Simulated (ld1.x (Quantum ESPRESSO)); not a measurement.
**A TM potential for lanthanum, from input to tests**

Task: generate the file, and judge it by its errors in other configurations, its logarithmic derivatives, its ghosts and its cutoff.

The numbers are computed with ld1.x (Quantum ESPRESSO) 7.5 (PBEsol, scalar-relativistic, spin-unpolarised reference atom).

**1. Settings**

The settings as typed:

```
element                 : lanthanum (La, Z = 57)
type                    : norm-conserving Troullier–Martins (Kleinman–Bylander form)
frozen core             : [Xe]
valence charge          : 3
reference configuration : 4f0 5d1 6s1 6p0 (charge +1)
partial waves           : 6s (bound): rc 3.75 bohr; 6p (bound, empty): rc 3.60 bohr; 5d (bound): rc 3.15 bohr; 4f (bound, empty): rc 1.75 bohr
local potential         : all-electron potential smoothed inside 1.55 bohr (lloc = -1)
core correction         : a·sin(br)/r model core, default radius (core density twice the valence density)
```

The nodes and maxima of the atom's own shells, from an earlier all-electron run, set the scale for the radii.

All-electron outer shells of the reference configuration (PBEsol, scalar-relativistic, ld1.x):

```
shell  level (eV)  outermost node (bohr)  outermost maximum (bohr)
   5s      -44.79                   0.77                      1.41
   5p      -28.22                   0.83                      1.58
   4f      -10.23                      –                      0.75
   5d       -8.53                   0.95                      2.19
   6s       -8.37                   1.85                      3.60
   6p       -5.38                   2.17                      4.46
```

**2. Generation**

La.in

```
 &input
   title='La', zed=57., rel=1, dft='PBESOL', iswitch=3,
   config='[Xe] 4f0 5d1 6s1 6p0',
   nld=4, rlderiv=4.05, eminld=-3.0, emaxld=5.0, deld=0.02
 /
 &inputp
   pseudotype=2, tm=.true., lloc=-1, rcloc=1.55,
   nlcc=.true.,
   file_pseudopw='La.UPF', file_wfcaegen='ae.wfc', file_wfcncgen='nc.wfc', file_beta='beta', file_chi='chi'
 /
4
6S  1  0   1.00   0.00  3.75  3.75  0.0
6P  2  1   0.00   0.00  3.60  3.60  0.0
5D  3  2   1.00   0.00  3.15  3.15  0.0
4F  4  3   0.00   0.00  1.75  1.75  0.0
 &test
   configts(1)='4f0 5d1 6s1 6p0'
 /
```

Started as:

```console
$ ld1.x < La.in > La.out
```

What the program wrote to La.out (without the banner and most projector matrices):

```text
     Program LD1 v.7.5
     --------------------------- All-electron run ----------------------------

     La
     scalar relativistic calculation

     atomic number is 57.00
     dft =PBESOL   lsd =0 sic =0 latt =0  beta=0.20 tr2=1.0E-14
     Exchange-correlation= PBESOL
                           (   1   4  10   8   0   0   0)
     mesh =1253 r(mesh) = 100.17801 a.u. xmin = -7.00 dx = 0.01250
     1 Ry =  13.60569312 eV, c = 137.03599908

     n l     nl                  e(Ry)          e(Ha)          e(eV)
     1 0     1S 1( 2.00)     -2847.3763     -1423.6881    -38740.5275
     2 0     2S 1( 2.00)      -453.6603      -226.8301     -6172.3622
     2 1     2P 1( 6.00)      -406.6946      -203.3473     -5533.3626
     3 0     3S 1( 2.00)       -97.3571       -48.6785     -1324.6105
     3 1     3P 1( 6.00)       -82.3621       -41.1810     -1120.5934
     4 0     4S 1( 2.00)       -19.9913        -9.9957      -271.9955
     4 1     4P 1( 6.00)       -15.1141        -7.5570      -205.6376
     3 2     3D 1(10.00)       -60.8065       -30.4032      -827.3146
     5 0     5S 1( 2.00)        -3.2917        -1.6458       -44.7854
     5 1     5P 1( 6.00)        -2.0739        -1.0370       -28.2170
     4 2     4D 1(10.00)        -8.0584        -4.0292      -109.6397
     4 3     4F 1( 0.00)        -0.7517        -0.3759       -10.2279
     5 2     5D 1( 1.00)        -0.6269        -0.3134        -8.5288
     6 0     6S 1( 1.00)        -0.6153        -0.3077        -8.3719
     6 1     6P 1( 0.00)        -0.3957        -0.1978        -5.3837

     final scf error:  2.3E-15 reached in  24 iterations

     Etot =  -16979.571367 Ry,   -8489.785684 Ha, -231018.837384 eV

     Ekin =   17959.922409 Ry,    8979.961205 Ha,  244357.192814 eV
     Encl =  -41075.009677 Ry,  -20537.504838 Ha, -558853.976686 eV
     Eh   =    6534.805677 Ry,    3267.402838 Ha,   88910.560658 eV
     Exc  =    -399.289777 Ry,    -199.644888 Ha,   -5432.614171 eV

     normalization and overlap integrals

     s(1S/1S) =  1.000000  <r> =   0.0251  <r2> =    0.0009  r(max) =   0.0161
     s(2S/2S) =  1.000000  <r> =   0.1075  <r2> =    0.0136  r(max) =   0.0914
     s(2P/2P) =  1.000000  <r> =   0.0943  <r2> =    0.0108  r(max) =   0.0729
     s(3S/3S) =  1.000000  <r> =   0.2853  <r2> =    0.0930  r(max) =   0.2610
     s(3P/3P) =  1.000000  <r> =   0.2833  <r2> =    0.0930  r(max) =   0.2546
     s(4S/4S) =  1.000000  <r> =   0.6543  <r2> =    0.4830  r(max) =   0.6108
     s(4P/4P) =  1.000000  <r> =   0.6933  <r2> =    0.5464  r(max) =   0.6341
     s(3D/3D) =  1.000000  <r> =   0.2600  <r2> =    0.0798  r(max) =   0.2111
     s(5S/5S) =  1.000000  <r> =   1.5552  <r2> =    2.7158  r(max) =   1.4112
     s(5P/5P) =  1.000000  <r> =   1.7988  <r2> =    3.6618  r(max) =   1.5792
     s(4D/4D) =  1.000000  <r> =   0.7678  <r2> =    0.6837  r(max) =   0.6750
     s(4F/4F) =  1.000000  <r> =   1.1679  <r2> =    1.8103  r(max) =   0.7460
     s(5D/5D) =  1.000000  <r> =   2.7637  <r2> =    8.9563  r(max) =   2.1857
     s(6S/6S) =  1.000000  <r> =   4.0322  <r2> =   18.2047  r(max) =   3.6037
     s(6P/6P) =  1.000000  <r> =   5.0183  <r2> =   28.2499  r(max) =   4.4569

     ------------------------ End of All-electron run ------------------------

     --------------------- Generating NC pseudopotential ---------------------

      Generating local potential from pseudized AE potential:
      Matching radius rcloc =   1.5500

      Local pseudo, rcloc= 1.540 Estimated cut-off energy=    10.26 Ry

      Computing core charge for nlcc:

       r > 2.74 : true rho core
       r < 2.74 : rho core = a sin(br)/r    a=   1.06  b=   1.00

      Integrated core pseudo-charge :   3.62

      Wfc   6S  rcut= 3.788  Using Troullier-Martins method

      Wfc   6P  rcut= 3.604  Using Troullier-Martins method

      Wfc   5D  rcut= 3.180  Using Troullier-Martins method

      Wfc   4F  rcut= 1.745  Using Troullier-Martins method

     ------------------- End of pseudopotential generation -------------------

     [... the all-electron block is printed once more ...]


     Computing logarithmic derivative in   4.05811
     Computing logarithmic derivative in   4.05811
     Computing the partial wave expansion
     R is outside the sphere for l=    0 j= 0.00
     R is outside the sphere for l=    1 j= 0.00
     R is outside the sphere for l=    2 j= 0.00
     R is outside the sphere for l=    3 j= 0.00

     ---------------------- Testing the pseudopotential ----------------------

     La
     scalar relativistic calculation

     atomic number is 57.00   valence charge is  3.00
     dft =PBESOL   lsd =0 sic =0 latt =0  beta=0.20 tr2=1.0E-14
     mesh =1253 r(mesh) = 100.17801 xmin = -7.00 dx = 0.01250

     n l     nl             e AE (Ry)        e PS (Ry)    De AE-PS (Ry)
     4 3     4F   1( 0.00)       -0.75174       -0.75174       -0.00000
     3 2     5D   1( 1.00)       -0.62685       -0.62685        0.00000
     1 0     6S   1( 1.00)       -0.61532       -0.61532        0.00000
     2 1     6P   1( 0.00)       -0.39569       -0.39569       -0.00000

     eps = 9.6E-15  iter =  3

     Etot =  -16979.571367 Ry,   -8489.785684 Ha, -231018.837384 eV
     Etotps =    -4.275784 Ry,      -2.137892 Ha,     -58.175006 eV

     Ekin =       1.788064 Ry,       0.894032 Ha,      24.327850 eV
     Encl =      -4.847379 Ry,      -2.423690 Ha,     -65.951957 eV
     Ehrt =       1.053981 Ry,       0.526990 Ha,      14.340137 eV
     Ecxc =      -2.984611 Ry,      -1.492306 Ha,     -40.607702 eV
     (Ecc =      -2.066897 Ry,      -1.033448 Ha,     -28.121565 eV)
     Epseu=       0.714162 Ry,       0.357081 Ha,       9.716666 eV

     ---------------------- End of pseudopotential test ----------------------
```

Wall time 7.1 s (1 thread of Neoverse-V1, shared host). (Generation and the later configuration tests together.)

All-electron and pseudo partial waves u(r) = r·R(r), from the program's wave files:

```
r (bohr)   4f AE   4f PS
   0.188  0.1819  0.0187
   0.375  0.6026  0.2182
   0.562  0.8571  0.6528
   0.750  0.9207  1.0018
   0.938  0.8791  1.0377
   1.125  0.7965  0.8888
   1.312  0.7040  0.7303
   1.500  0.6136  0.6159
   1.688  0.5304  0.5304
   1.875  0.4566  0.4566
   2.062  0.3920  0.3920
   2.250  0.3358  0.3358
   2.438  0.2876  0.2876
   2.625  0.2467  0.2467
   2.812  0.2117  0.2117
   3.000  0.1818  0.1818
   3.188  0.1564  0.1564
   3.375  0.1348  0.1348
   3.562  0.1164  0.1164
   3.750  0.1006  0.1006
   3.938  0.0869  0.0869
   4.125  0.0752  0.0752
   4.312  0.0652  0.0652
   4.500  0.0564  0.0564
   4.688  0.0488  0.0488
   4.875  0.0422  0.0422
```

(Continued in part 2 of 2.)
